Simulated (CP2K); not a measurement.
# C2H5AlBN (SMILES B[NH][AlH][C]#C) at PM3

Aim: the vertical electron affinity of C2H5AlBN at PM3, from 2 runs. 

The calculation is run with CP2K 2026.2.

3 further runs of the same task are left out: 2 that didn't finish, 1 set aside as unsound or not needed.

### Step 1. The structure to begin with

The species is C2H5AlBN (10 atoms), meant as a singlet with charge 0. SMILES: `B[NH][AlH][C]#C`. The shape comes from GFN2-xTB, which is rough for such elements, and wasn't checked as a minimum. This is one conformer, not always the lowest.

Bond lengths: B1–N2 1.407 Å, N2–Al3 1.815 Å, Al3–C4 1.942 Å, C4–C5 1.212 Å, B1–H6 1.176 Å, B1–H7 1.173 Å, N2–H8 1.022 Å, Al3–H9 1.539 Å, C5–H10 1.056 Å. Some angles: B1–N2–Al3 136.7°, N2–Al3–C4 129.6°, Al3–C4–C5 178.4°, B1–N2–H8 113.4°, Al3–N2–H8 109.8°, N2–B1–H6 120.1°, N2–B1–H7 118.7°, N2–Al3–H9 110.8°, C4–Al3–H9 119.6°, C4–C5–H10 179.8°.

### Step 2. A single-point energy at PM3

Contents of run.inp:

```
&GLOBAL
  PROJECT run
  RUN_TYPE ENERGY
  PRINT_LEVEL MEDIUM
&END GLOBAL

&FORCE_EVAL
  METHOD QUICKSTEP
  &DFT
    CHARGE 0
    MULTIPLICITY 1
    &QS
      METHOD PM3
      EPS_DEFAULT 1.0E-10
      &SE
        &COULOMB
          CUTOFF [angstrom] 50
          RC_RANGE [angstrom] 0
        &END COULOMB
        &EXCHANGE
          CUTOFF [angstrom] 50
          RC_RANGE [angstrom] 0
        &END EXCHANGE
      &END SE
    &END QS
    &POISSON
      PERIODIC NONE
      POISSON_SOLVER ANALYTIC
    &END POISSON
    &SCF
      SCF_GUESS ATOMIC
      EPS_SCF 1.0E-07
      MAX_SCF 80
      &DIAGONALIZATION
        ALGORITHM STANDARD
      &END DIAGONALIZATION
      &MIXING
        METHOD DIRECT_P_MIXING
        ALPHA 0.4
      &END MIXING
    &END SCF
    &PRINT
      &MOMENTS
        PERIODIC F
        REFERENCE COM
        MAX_MOMENT 1
      &END MOMENTS
      &MO ON
        ENERGIES T
        OCCUPATION_NUMBERS T
        NDIGITS 6
        &EACH
          QS_SCF 0
        &END EACH
        ADD_LAST NUMERIC
      &END MO
      &HIRSHFELD OFF
      &END HIRSHFELD
    &END PRINT
  &END DFT
  &SUBSYS
    &CELL
      ABC [angstrom] 10.8 12 14.2
      PERIODIC NONE
    &END CELL
    &COORD
      B      4.362155     7.357035     9.117005
      N      5.179195     6.218375     9.240935
      Al     5.885905     4.971455     8.127705
      C      5.617785     4.718275     6.221175
      C      5.469905     4.533605     5.032185
      H      4.072125     7.981395    10.070285
      H      3.982635     7.665675     8.051045
      H      5.465085     6.026005    10.203345
      H      6.817365     4.018605     8.896815
      H      5.339005     4.376225     3.996655
    &END COORD
  &END SUBSYS
&END FORCE_EVAL
```

On the command line:

```
$ OMP_NUM_THREADS=1 cp2k.psmp -i run.inp > run.out 2>&1
```

Standard output:

```text
CP2K| version string:                                       CP2K version 2026.2
[...]
 GLOBAL| Method name                                                        CP2K
[...]
 GLOBAL| Run type                                                         ENERGY
[...]
                             - Atoms:                                         10
[...]
                             - Spherical basis functions:                     25
[...]
 Number of electrons:                                                         24
[...]
     1 P_Mix/Diag. 0.40E+00    0.0     0.94815698       -15.2777408104 -1.53E+01
[...]
    24 DIIS/Diag.  0.65E-07    0.0     0.00000009       -21.3802622757 -2.84E-14
  *** SCF run converged in    24 steps ***
  Core-core repulsion energy [eV]:                           1207.73992778053662
  Core Hamiltonian energy [eV]:                              -878.89745656928983
  Two-electron integral energy [eV]:                        -1821.25798989934356
  Electronic energy [eV]:                                   -1789.52645151896149
  Total energy [eV]:                                         -581.78652373842499
  Atomic reference energy [eV]:                               584.76423901579335
  Heat of formation [kcal/mol]:                                68.66775102406272
[...]
 SE_DIPOLE| Moment [Debye]          0.08655843      -0.44572977      -1.33629202
 SE_DIPOLE| Derivative [a.u.]       0.00000000       0.00000000       0.00000000
 ENERGY| Total FORCE_EVAL ( QS ) energy [hartree]            -21.380262275718465
[...]
```

Wall time 0.33 s (1 thread of Arm Neoverse V1, shared host).

### Step 3. The doublet anion

Contents of gas.inp:

```
&GLOBAL
  PROJECT_NAME gas
  RUN_TYPE ENERGY
  PRINT_LEVEL MEDIUM
&END GLOBAL
&FORCE_EVAL
  METHOD QUICKSTEP
  &DFT
    CHARGE -1
    MULTIPLICITY 2
    UNRESTRICTED_KOHN_SHAM T
    &QS
      METHOD PM3
      EPS_DEFAULT 1.0E-10
      &SE
        &COULOMB
          CUTOFF [angstrom] 50
          RC_RANGE [angstrom] 0
        &END COULOMB
        &EXCHANGE
          CUTOFF [angstrom] 50
          RC_RANGE [angstrom] 0
        &END EXCHANGE
      &END SE
    &END QS
    # isolated system
    &POISSON
      PERIODIC NONE
      POISSON_SOLVER ANALYTIC
    &END POISSON
    &SCF
      SCF_GUESS ATOMIC
      EPS_SCF 1.0E-07
      MAX_SCF 150
      ADDED_MOS 4
      &DIAGONALIZATION
        ALGORITHM STANDARD
      &END DIAGONALIZATION
      &MIXING
        METHOD DIRECT_P_MIXING
        ALPHA 0.4
      &END MIXING
    &END SCF
    &PRINT
      &MOMENTS
        PERIODIC F
        REFERENCE COM
        MAX_MOMENT 1
      &END MOMENTS
      &MO ON
        ENERGIES T
        OCCUPATION_NUMBERS T
        NDIGITS 6
        &EACH
          QS_SCF 0
        &END EACH
        ADD_LAST NUMERIC
      &END MO
      &HIRSHFELD OFF
      &END HIRSHFELD
    &END PRINT
  &END DFT
  &SUBSYS
    &CELL
      ABC 10.8 12 14.2
      PERIODIC NONE
    &END CELL
    &COORD
      B      4.362155     7.357035     9.117005
      N      5.179195     6.218375     9.240935
      Al     5.885905     4.971455     8.127705
      C      5.617785     4.718275     6.221175
      C      5.469905     4.533605     5.032185
      H      4.072125     7.981395    10.070285
      H      3.982635     7.665675     8.051045
      H      5.465085     6.026005    10.203345
      H      6.817365     4.018605     8.896815
      H      5.339005     4.376225     3.996655
    &END COORD
  &END SUBSYS
&END FORCE_EVAL
```

On the command line:

```
$ OMP_NUM_THREADS=1 cp2k.psmp -i gas.inp -o gas.out
```

Standard output:

```text
CP2K| version string:                                       CP2K version 2026.2
[...]
 GLOBAL| Method name                                                        CP2K
[...]
 GLOBAL| Run type                                                         ENERGY
[...]
                             - Atoms:                                         10
[...]
                             - Spherical basis functions:                     25
[...]
 Number of electrons:                                                         13
[...]
     1 P_Mix/Diag. 0.40E+00    0.0     0.47554809       -15.4188357636 -1.54E+01
[...]
    46 DIIS/Diag.  0.12E-06    0.0     0.00000010       -21.4848669865 -1.49E-13
  *** SCF run converged in    46 steps ***
  Core-core repulsion energy [eV]:                           1207.73992778053662
  Core Hamiltonian energy [eV]:                              -898.61323049656312
  Two-electron integral energy [eV]:                        -1787.51931992171490
  Electronic energy [eV]:                                   -1792.37289045742023
  Total energy [eV]:                                         -584.63296267688395
  Atomic reference energy [eV]:                               584.76423901579335
  Heat of formation [kcal/mol]:                                 3.02730453247078
[...]
 SE_DIPOLE| Moment [Debye]          0.46859485      -0.54489409      -0.21738260
 SE_DIPOLE| Derivative [a.u.]       0.00000000       0.00000000       0.00000000
 ENERGY| Total FORCE_EVAL ( QS ) energy [hartree]            -21.484866986506560
[...]
```

Wall time 0.41 s (1 thread of Arm Neoverse V1, shared host).

### Step 4. Summary of results

Level: PM3.

| quantity | value |
| --- | --- |
| singlet C2H5AlBN: total energy | -21.38026 Eh |
| singlet C2H5AlBN: dipole moment | 1.41 D |
| singlet C2H5AlBN: HOMO energy | -10.34 eV |
| singlet C2H5AlBN: heat of formation | 68.7 kcal/mol |
| doublet anion: total energy | -21.48487 Eh |
| doublet anion: HOMO energy (highest over α and β) | -3.34 eV |
| doublet anion: LUMO energy (lowest over α and β) | 2.75 eV |
| doublet anion: heat of formation | 3.0 kcal/mol |
| vertical electron affinity (to the doublet anion) | 2.846 eV |

What this shows: At fixed nuclei the extra electron is bound by 2.85 eV (275 kJ/mol). A minimal valence basis can't be trusted even for the sign of an electron affinity.
